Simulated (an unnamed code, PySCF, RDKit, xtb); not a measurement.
**C2OSn: a search for the lowest isomer**

Given the formula C2OSn and nothing else, which arrangement of the atoms is the most stable in the gas at 298.15 K, and what are its properties?

The funnel: GFN2-xTB relaxations, single points with a density functional, relaxations at B3LYP-D3(BJ)/def2-SVP, harmonic vibrations, and a last energy at a higher level. All values are calculated.

6 further runs of the same task are left out: 6 set aside as unsound or not needed.

## (1) Drawing up candidates

All bonding patterns within simple valence rules are listed by program: one Lewis structure each, at most two rings and one unusual centre or charged pair. O–O, O–halogen and N–halogen bonds and N–N–N chains are not drawn. That gives 6 candidates.

| label | SMILES | spin |
| --- | --- | --- |
| c150 | [C+]#[Sn-]=[C]=O | singlet |
| c194 | [C]=[C]=[Sn]=[O] | triplet |
| c277 | [C]=[C]=[Sn]=[O] | singlet |
| c355 | O=C=[C]=[Sn] | singlet |
| c401 | O=C=[C]=[Sn] | triplet |
| c848 | O1[C]2=[Sn]=[C]12 | singlet |

Candidates are built by distance geometry, with a force field where one applies, in up to four conformers (letters a to d). 16 starts with atoms placed at random are added, to find patterns that the rules miss.

## (2) Cheap relaxation of all starts

All 22 starts are relaxed the same way. One of them, c122 (atoms placed at random), in full:

File start.xyz:

```xyz
4
c122
C      0.318270    -0.884510    -0.311200
C     -0.935800    -1.102810    -0.787710
O      0.067920     0.333090    -0.120540
Sn     0.133710    -0.913890     1.647980
```

Run with:

```console
$ xtb start.xyz --gfn 2 --opt
```

Output, cut to the lines that bear on the results:

```text
* xtb version 6.7.1
[...]
          :  # basis functions                  22          :
[...]
          :  # electrons                        18          :
[...]
          :  Hamiltonian                  GFN2-xTB          :
[...]
          :  net charge                          0          :
          :  unpaired electrons                  0          :
[...]
   *** convergence criteria satisfied after 23 iterations ***
[...]
   *** GEOMETRY OPTIMIZATION CONVERGED AFTER 9 ITERATIONS ***
[...]
   *** convergence criteria satisfied after 3 iterations ***
[...]
         ::                     SUMMARY                     ::
         :::::::::::::::::::::::::::::::::::::::::::::::::::::
         :: total energy             -10.279448824706 Eh    ::
         :: gradient norm              0.000916255447 Eh/a0 ::
         :: HOMO-LUMO gap              2.227173502468 eV    ::
         ::.................................................::
         :: SCC energy               -10.335633590591 Eh    ::
         :: -> isotropic ES            0.004417904575 Eh    ::
         :: -> anisotropic ES          0.001979015056 Eh    ::
         :: -> anisotropic XC         -0.000861925455 Eh    ::
         :: -> dispersion             -0.002608160689 Eh    ::
         :: repulsion energy           0.056184765886 Eh    ::
         :: add. restraining           0.000000000000 Eh    ::
         :: total charge              -0.000000000000 e     ::
         :::::::::::::::::::::::::::::::::::::::::::::::::::::
[...]
         9        2.0000           -0.3602857              -9.8039 (HOMO)
        10                         -0.2784386              -7.5767 (LUMO)
[...]
     #   Z          covCN         q      C6AA      α(0)
     1   6          2.615    -0.083    30.061     8.967
     2   6          2.277    -0.042    30.941     9.022
     3   8          2.325    -0.274    18.505     5.810
     4  50          2.057     0.399   439.796    44.875
[...]
     #   Z sym  total        # sym  WBO       # sym  WBO       # sym  WBO
 ---------------------------------------------------------------------------
     1   6      3.361 --     2      1.481     4      1.200     3      0.680
     2   6      2.972 --     1      1.481     3      0.974     4      0.518
     3   8      2.402 --     2      0.974     4      0.749     1      0.680
     4  50      2.467 --     1      1.200     3      0.749     2      0.518
 ---------------------------------------------------------------------------
[...]
molecular dipole:
                 x           y           z       tot (Debye)
 q only:        0.259      -0.516       1.459
   full:        0.569      -0.040       2.988       7.732
molecular quadrupole (traceless):
[...]
          | TOTAL ENERGY              -10.279448824706 Eh   |
          | GRADIENT NORM               0.000916255447 Eh/α |
          | HOMO-LUMO GAP               2.227173502468 eV   |
           -------------------------------------------------
[...]
```

## (3) What the search left

21 of the 22 relaxations converged; 12 ended on a minimum already found. 9 distinct structures remain:

| label | start | SMILES after | spin | energy (kcal/mol) | note |
| --- | --- | --- | --- | --- | --- |
| c355a | drawn and random | O=C=[C]=[Sn] | singlet | 0.0 |  |
| c446 | random | [C]1[C]2[Sn][O]12 ‡ | singlet | 74.8 |  |
| c848a | drawn | [C][O][C][Sn] ‡ | singlet | 75.3 | bonds changed |
| c098 | random | [Sn][C]1[C][O]1 ‡ | singlet | 77.8 |  |
| c568 | random | [O]1[C]2[Sn][C]12 ‡ | singlet | 82.5 |  |
| c277a | drawn | [C][C][Sn][O] ‡ | singlet | 87.6 |  |
| c988 | random | [C]1[O][C][Sn]1 ‡ | singlet | 92.0 |  |
| c194a | drawn | [C][C][Sn][O] ‡ | triplet | 119.5 |  |
| c150a | drawn | [C][Sn][C][O] ‡ | singlet | 130.3 |  |

‡ marks the bonded skeleton alone, with all bonds drawn single: no Lewis structure was assigned that passes a check against the bond lengths.

GFN2-xTB has no spin polarisation, so it can't rank spin states and is rough for open shells.

## (4) Screening with a density functional

A choice of the minima (the low ones first, few conformers of a pattern, up to a cap) and the lowest that fell apart get a single point at r2SCAN-D4/def2-SVP on the tight-binding geometry, and one at HF/STO-3G for comparison. The lowest singlets are also tried as triplets at the same geometry (label ending in t). The first, c355a:

File input.yaml:

```yaml
crystal:
  periodic: [false, false, false]
  atoms:
    - symbol: C
      position_ang: [-2.169919, 1.425950, -1.673471]
    - symbol: C
      position_ang: [-2.024771, 0.958422, -0.493077]
    - symbol: O
      position_ang: [-2.302092, 1.854135, -2.753142]
    - symbol: Sn
      position_ang: [-1.800498, 0.233941, 1.336686]
basis:
  gaussian: {orbitals: def2-SVP}
hamiltonian: {xc: {name: r2SCAN}, dispersion: d4}
scf: {lower_state_search: off}
```

Run with:

```console
$ dft run input.yaml --threads 1 --pin off --max-ram 2610MiB --events-out events.jsonl --progress --plain --runs-dir runs
```

Output, cut to the lines that bear on the results:

```text
Warning: RAYON_NUM_THREADS=1 ignored (pool sized by the plan → 1); use --threads N
Functional definition: r2SCAN
  name "r2SCAN"
[...]
750 factors; their error is unknown
[...]
mean field -9947.66617871 eV, -365.5699892971 hartree, gradient 9.1e-6 eV, S^2 0.000000; 0 other end points of the search recorded, 0 dependent functions left out
reference -9947.66618585 eV, -365.5699895598 hartree; 21, 21 occupied and 47, 47 virtual orbitals, 750 factors
Total energy: -9947.68780063 eV, -365.5707838882 hartree
Checks for a lower state left out: stability, starts, cluster_reference, orbital_swaps, neighbouring_geometries, increment
```

Wall time 1.6 s (1 thread of Arm Neoverse V1, shared host).

Relative energies in kcal/mol, each column from its lowest structure that stays in one piece:

| label | SMILES | spin | GFN2-xTB | HF/STO-3G | r2SCAN-D4/def2-SVP |
| --- | --- | --- | --- | --- | --- |
| c355a | O=C=[C]=[Sn] | singlet | 0.0 | 0.0 | 0.0 |
| c355at | O=C=[C]=[Sn] | triplet | – | – | 46.6 |
| c098 | [Sn][C]1[C][O]1 ‡ | singlet | 77.8 | 60.3 | 92.8 |
| c446 | [C]1[C]2[Sn][O]12 ‡ | singlet | 74.8 | 68.3 | 106.9 |
| c848a | [C][O][C][Sn] ‡ | singlet | 75.3 | 116.7 | 111.3 |
| c098t | [Sn][C]1[C][O]1 ‡ | triplet | – | – | 112.1 |
| c446t | [C]1[C]2[Sn][O]12 ‡ | triplet | – | – | 139.2 |

‡ marks the bonded skeleton alone, with all bonds drawn single: no Lewis structure was assigned that passes a check against the bond lengths.

## (5) Refinement at B3LYP-D3(BJ)/def2-SVP

3 candidates are relaxed at B3LYP-D3(BJ)/def2-SVP (chosen among the lowest in one piece, with other spins of them); 1 did not finish. The first, c355a:

input.yaml, as its differences from that of step 4:

```diff
@@ -13,3 +13,5 @@
   gaussian: {orbitals: def2-SVP}
-hamiltonian: {xc: {name: r2SCAN}, dispersion: d4}
-scf: {lower_state_search: off}
+total_charge: 0
+hamiltonian: {xc: {name: B3LYP}, dispersion: d3bj}
+scf: {lower_state_search: "off"}
+relax: {f_tol: 0.003}
```

Run with:

```console
$ dft run input.yaml --threads 1 --pin off --max-ram 2610MiB --events-out events.jsonl --progress --plain --runs-dir runs
```

Output, cut to the lines that bear on the results:

```text
Warning: RAYON_NUM_THREADS=1 ignored (pool sized by the plan → 1); use --threads N
[...]
Functional definition: B3LYP
  name "B3LYP"
[...]
843 factors; integrals over basis functions are off by at most 3.3e-4 eV
[...]
mean field -9949.66464739 eV, -365.6434316666 hartree, gradient 7.1e-6 eV, S^2 0.000000; 0 other end points of the search recorded, 0 dependent functions left out
[...]
reference -9949.66482972 eV, -365.6434383673 hartree; 21, 21 occupied and 47, 47 virtual orbitals, 843 factors
relax step   1: F+E_penalty+E_count = -9949.83476889 eV  Δ(F+E_penalty+E_count) = +0.000e0 eV  max|allowed force component| = 1.807e0 eV/Å  Δτ_max = 0.0000 Å  (16 SCF iters, accepted)
[...]
relax step   4: F+E_penalty+E_count = -9949.85587264 eV  Δ(F+E_penalty+E_count) = -7.667e-6 eV  max|allowed force component| = 3.196e-3 eV/Å  Δτ_max = 0.0002 Å  (14 SCF iters, accepted)
[...]
relax step   5: F+E_penalty+E_count = -9949.85587294 eV  Δ(F+E_penalty+E_count) = -2.994e-7 eV  max|allowed force component| = 8.389e-4 eV/Å  Δτ_max = 0.0001 Å  (10 SCF iters, accepted)
Total energy: -9949.85605529 eV, -365.6504657772 hartree
Atom 0 at    -2.170046     1.427257    -1.676184 Å, force     0.000021     0.000305    -0.000735 eV/Å
Atom 1 at    -2.022962     0.952521    -0.477813 Å, force    -0.000021    -0.000313     0.000839 eV/Å
Atom 2 at    -2.303046     1.856583    -2.759916 Å, force     0.000014    -0.000151     0.000333 eV/Å
Atom 3 at    -1.801226     0.236087     1.330908 Å, force    -0.000014     0.000159    -0.000437 eV/Å
Dipole moment:     0.090116    -0.291141     0.735003 e Å
Checks for a lower state left out: stability, starts, cluster_reference, orbital_swaps, neighbouring_geometries, increment
```

Wall time 9.3 s (1 thread of Arm Neoverse V1, shared host).

Energy change by step (eV): 0.0000, -0.0206, -0.0211, -0.0211, -0.0211.

After the run. Bond lengths: C1–C2 1.297 Å, C1–O3 1.173 Å, C2–Sn4 1.958 Å. Angles: C1–C2–Sn4 180.0°, C2–C1–O3 180.0°.

## (6) After refinement

| label | spin | r2SCAN-D4/def2-SVP (kcal/mol) | B3LYP-D3(BJ)/def2-SVP, relaxed (kcal/mol) | time |
| --- | --- | --- | --- | --- |
| c355a | singlet | 0.0 | 0.0 | 9.3 s |
| c098 | singlet | 92.8 | 92.7 | 16 s |

c355a: Bond lengths: C1–C2 1.297 Å, C1–O3 1.173 Å, C2–Sn4 1.958 Å. Angles: C1–C2–Sn4 180.0°, C2–C1–O3 180.0°.

c098: Bond lengths: C1–C2 1.432 Å, C1–O3 1.320 Å, C2–O3 1.466 Å, C2–Sn4 2.021 Å. Angles: C1–C2–O3 54.2°, C1–C2–Sn4 157.0°, O3–C2–Sn4 148.8°, C2–C1–O3 64.2°, C1–O3–C2 61.6°.

## (7) Vibrations and thermal terms

The lowest few in one piece go on as finalists. Harmonic vibrations at B3LYP-D3(BJ)/def2-SVP test each finalist and give the zero-point energy and the thermal terms. The first, c355a:

File input.yaml:

```yaml
crystal:
  periodic: [false, false, false]
  atoms:
    - {symbol: C, position_ang: [0.000000, 0.000000, -0.844872]}
    - {symbol: C, position_ang: [0.000000, 0.000000, 0.452471]}
    - {symbol: O, position_ang: [0.000000, 0.000000, -2.018109]}
    - {symbol: Sn, position_ang: [0.000000, 0.000000, 2.410510]}
basis:
  gaussian:
    orbitals: def2-SVP
hamiltonian:
  xc: {name: B3LYP}
  dispersion: d3bj
scf:
  lower_state_search: off
phonons: {}
```

Run with:

```console
$ dft run input.yaml --threads 1 --pin off --max-ram 2610MiB --events-out events.jsonl --progress --plain --runs-dir runs
```

Output, cut to the lines that bear on the results:

```text
Warning: RAYON_NUM_THREADS=1 ignored (pool sized by the plan → 1); use --threads N
[... 2 set-up lines as earlier in the session ...]
[...]
845 factors; integrals over basis functions are off by at most 1.9e-4 eV
[...]
mean field -9949.68576918 eV, -365.6442078783 hartree, gradient 6.2e-6 eV, S^2 0.000000; 0 other end points of the search recorded, 0 dependent functions left out
[...]
reference -9949.68595154 eV, -365.6442145796 hartree; 21, 21 occupied and 47, 47 virtual orbitals, 845 factors
[...]
845 factors; integrals over basis functions are off by at most 1.9e-4 eV
mean field -9949.68573397 eV, -365.6442065842 hartree, gradient 2.0e-6 eV, S^2 0.000000; 0 other end points of the search recorded, 0 dependent functions left out
[...]
reference -9949.68591632 eV, -365.6442132855 hartree; 21, 21 occupied and 47, 47 virtual orbitals, 845 factors
[...]
845 factors; integrals over basis functions are off by at most 1.9e-4 eV
[...]
845 factors; integrals over basis functions are off by at most 1.9e-4 eV
mean field -9949.68560736 eV, -365.6442019315 hartree, gradient 1.1e-6 eV, S^2 0.000000; 0 other end points of the search recorded, 0 dependent functions left out
[...]
reference -9949.68578970 eV, -365.6442086322 hartree; 21, 21 occupied and 47, 47 virtual orbitals, 845 factors
Total energy: -9949.85605613 eV, -365.6504658081 hartree
Atom 0 at     0.000000     0.000000    -0.844872 Å, force     0.000000     0.000000    -0.000839 eV/Å
Atom 1 at     0.000000     0.000000     0.452471 Å, force     0.000000     0.000000     0.000939 eV/Å
Atom 2 at     0.000000     0.000000    -2.018109 Å, force    -0.000000    -0.000000     0.000367 eV/Å
Atom 3 at     0.000000     0.000000     2.410510 Å, force    -0.000000    -0.000000    -0.000468 eV/Å
Dipole moment:     0.000000     0.000000     0.795686 e Å
Vibrations: 110.73 110.73 435.13 608.29 608.29 1459.24 2210.64 cm⁻¹, zero-point energy 0.343626 eV
Checks for a lower state left out: stability, starts, cluster_reference, orbital_swaps, neighbouring_geometries, increment
```

Run time: 42 s. Hardware: 1 thread of Arm Neoverse V1, shared host.

## (8) Zero-point energy and free-energy terms

At 298.15 K and 1 atm, ideal gas, rigid rotor and harmonic oscillator:

| label | SMILES | spin | point group | lowest mode (cm⁻¹) | zero-point (kcal/mol) | G − E (kcal/mol) |
| --- | --- | --- | --- | --- | --- | --- |
| c355a | O=C=[C]=[Sn] | singlet | C∞v | 111 | 7.9 | -9.0 |
| c098 | [Sn][C]1[C][O]1 ‡ | singlet | Cs | 140 | 5.6 | -12.6 |

‡ marks the bonded skeleton alone, with all bonds drawn single: no Lewis structure was assigned that passes a check against the bond lengths.

## (9) Last filter: a higher level

Single points at CCSD(T)/def2-TZVPP on the refined geometries decide the order.

c355a, CCSD(T)/def2-TZVPP:

File input.yaml:

```yaml
crystal:
  periodic: [false, false, false]
  atoms:
    - symbol: C
      position_ang: [0.000000, 0.000000, -0.844872]
    - symbol: C
      position_ang: [0.000000, 0.000000, 0.452471]
    - symbol: O
      position_ang: [0.000000, 0.000000, -2.018109]
    - symbol: Sn
      position_ang: [0.000000, 0.000000, 2.410510]
basis:
  gaussian:
    orbitals: def2-TZVPP
magnetization:
  spin_polarized: false
  initial_magnetization: 0
correlation:
  method: ccsd_t
  frozen_orbitals: {C: 1, Sn: 4, O: 1}
```

Run with:

```console
$ dft run input.yaml --threads 1 --pin off --max-ram 2610MiB --events-out events.jsonl --progress --plain --runs-dir runs
```

Output, cut to the lines that bear on the results:

```text
Warning: RAYON_NUM_THREADS=1 ignored (pool sized by the plan → 1); use --threads N
Functional definition: HF
  name "HF"
[...]
1086 factors; integrals over basis functions are off by at most 1.4e-3 eV
[...]
mean field -9903.64394450 eV, -363.9522020293 hartree, gradient 4.5e-6 eV, S^2 0.000000; 0 other end points of the search recorded, 0 dependent functions left out; unrestricted orbitals would lower it
7 core orbitals not correlated: weight in the atoms' cores, before any rotation towards them, 1.000 or more for the frozen orbitals, at most 0.000 for the correlated occupied ones
reference -9903.64394450 eV, -363.9522020293 hartree; 14, 14 occupied and 122, 122 virtual orbitals, 1086 factors
second order -22.65919372 eV of doubles, -0.00000000 eV of singles
cycle   1  -21.10260432 eV  change     1.6e0 eV  update   1.9e-1
[...]
cycle  12  -22.05024767 eV  change    7.5e-6 eV  update   7.6e-6
perturbative correction -1.24654719 eV, -0.0458097644 hartree
Total energy: -9926.94073936 eV, -364.8083434493 hartree
```

Wall time 16 s (1 thread of Arm Neoverse V1, shared host); peak memory 0.68 GiB.

## (10) c098 at CCSD(T)/def2-TZVPP

File input.yaml:

```yaml
crystal:
  periodic: [false, false, false]
  atoms:
    - {symbol: C, position_ang: [0.837137, -1.126327, 1.426209]}
    - {symbol: C, position_ang: [0.047097, -0.594606, 0.357297]}
    - {symbol: O, position_ang: [1.478143, -0.355422, 0.567619]}
    - {symbol: Sn, position_ang: [-1.614717, -0.273405, -0.746805]}
basis:
  gaussian:
    orbitals: def2-TZVPP
total_charge: 0
correlation:
  method: ccsd_t
  frozen_orbitals: {C: 1, Sn: 4, O: 1}
```

Run with:

```console
$ dft run input.yaml --threads 1 --pin off --max-ram 2610MiB --events-out events.jsonl --progress --plain --runs-dir runs
```

Output, cut to the lines that bear on the results:

```text
Warning: RAYON_NUM_THREADS=1 ignored (pool sized by the plan → 1); use --threads N
[... 2 set-up lines as earlier in the session ...]
[...]
1089 factors; integrals over basis functions are off by at most 6.8e-4 eV
[...]
mean field -9899.65976384 eV, -363.8057860909 hartree, gradient 1.7e-6 eV, S^2 0.000000; 4 other end points of the search recorded, 0 dependent functions left out; unrestricted orbitals would lower it
determinant -9899.65976384 eV, -363.8057860909 hartree, with singles and doubles -9922.08298979 eV, -364.6298244453 hartree
determinant -9896.16150476 eV, -363.6772274407 hartree, with singles and doubles -9918.16495897 eV, -364.4858394685 hartree
7 core orbitals not correlated: weight in the atoms' cores, before any rotation towards them, 1.000 or more for the frozen orbitals, at most 0.000 for the correlated occupied ones
reference -9899.65976384 eV, -363.8057860909 hartree; 14, 14 occupied and 122, 122 virtual orbitals, 1089 factors
second order -22.51718894 eV of doubles, -0.00000000 eV of singles
cycle   1  -22.27060385 eV  change    -1.0e0 eV  update   2.5e-2
[...]
cycle  11  -22.30902302 eV  change    8.5e-6 eV  update   1.1e-5
perturbative correction -1.20807975 eV, -0.0443961121 hartree
Total energy: -9923.17686662 eV, -364.6700236774 hartree
```

Wall time 65 s (1 thread of Arm Neoverse V1, shared host); peak memory 1 GiB.

For c355a, c098 the log finds that unrestricted Hartree-Fock orbitals lie lower, a sign to watch the closed-shell reference there.

## (11) The ranking

Energies in kcal/mol from c355a; G adds the thermal terms to the CCSD(T)/def2-TZVPP energy. The columns left of the relaxed level are at the tight-binding geometries.

| label | SMILES | spin | GFN2-xTB | HF/STO-3G | r2SCAN-D4/def2-SVP | B3LYP-D3(BJ)/def2-SVP | HF/def2-TZVPP | MP2/def2-TZVPP | CCSD(T)/def2-TZVPP | G | share at equilibrium | T1 |
| --- | --- | --- | --- | --- | --- | --- | --- | --- | --- | --- | --- | --- |
| c355a | O=C=[C]=[Sn] | singlet | 0.0 | 0.0 | 0.0 | 0.0 | 0.0 | 0.0 | 0.0 | 0.0 | 100.0 % | 0.024 |
| c098 | [Sn][C]1[C][O]1 ‡ | singlet | 77.8 | 60.3 | 92.8 | 92.7 | 91.9 | 95.2 | 86.8 | 83.2 | < 0.1 % | 0.023 |

‡ marks the bonded skeleton alone, with all bonds drawn single: no Lewis structure was assigned that passes a check against the bond lengths.

Lowest found: c355a, `O=C=[C]=[Sn]`, a singlet of point group C∞v. Bond lengths: C1–C2 1.297 Å, C1–O3 1.173 Å, C2–Sn4 1.958 Å. Angles: C1–C2–Sn4 180.0°, C2–C1–O3 180.0°.

```xyz
4

C     0.0000    0.0000   -0.8449
C     0.0000    0.0000    0.4525
O     0.0000    0.0000   -2.0181
Sn    0.0000    0.0000    2.4105
```

## (12) Density, orbitals and dipole (PBE0/def2-TZVPD)

File input.yaml:

```yaml
crystal:
  periodic: [false, false, false]
  atoms:
    - {symbol: C, position_ang: [0.000000, 0.000000, -0.844872]}
    - {symbol: C, position_ang: [0.000000, 0.000000, 0.452471]}
    - {symbol: O, position_ang: [0.000000, 0.000000, -2.018109]}
    - {symbol: Sn, position_ang: [0.000000, 0.000000, 2.410510]}
basis:
  gaussian:
    orbitals: def2-TZVPD
magnetization:
  spin_polarized: false
hamiltonian:
  xc: pbe0
output: {forces: true, orbitals: {seedname: orbitals}}
```

Run with:

```console
$ dft run input.yaml --threads 1 --pin off --max-ram 2610MiB --events-out events.jsonl --progress --plain --runs-dir runs
```

Output, cut to the lines that bear on the results:

```text
Warning: RAYON_NUM_THREADS=1 ignored (pool sized by the plan → 1); use --threads N
Functional definition: PBE0
  name "PBE0"
[...]
1020 factors; their error is unknown
[...]
mean field -9948.02734390 eV, -365.5832618731 hartree, gradient 5.2e-5 eV, S^2 0.000000; 0 other end points of the search recorded, 0 dependent functions left out
[...]
reference -9948.02737800 eV, -365.5832631263 hartree; 21, 21 occupied and 149, 149 virtual orbitals, 1020 factors
Total energy: -9948.02737800 eV, -365.5832631263 hartree
Atom 0 at     0.000000     0.000000    -0.844872 Å, force    -0.000000     0.000000     0.018344 eV/Å
Atom 1 at     0.000000     0.000000     0.452471 Å, force     0.000000    -0.000000    -0.125686 eV/Å
Atom 2 at     0.000000     0.000000    -2.018109 Å, force     0.000000    -0.000000     0.737512 eV/Å
Atom 3 at     0.000000     0.000000     2.410510 Å, force     0.000000    -0.000000    -0.630170 eV/Å
Dipole moment:    -0.000000    -0.000000     0.929021 e Å
```

Run time: 6.9 s. Hardware: 1 thread of Arm Neoverse V1, shared host.

(Continued in part 2 of 2.)
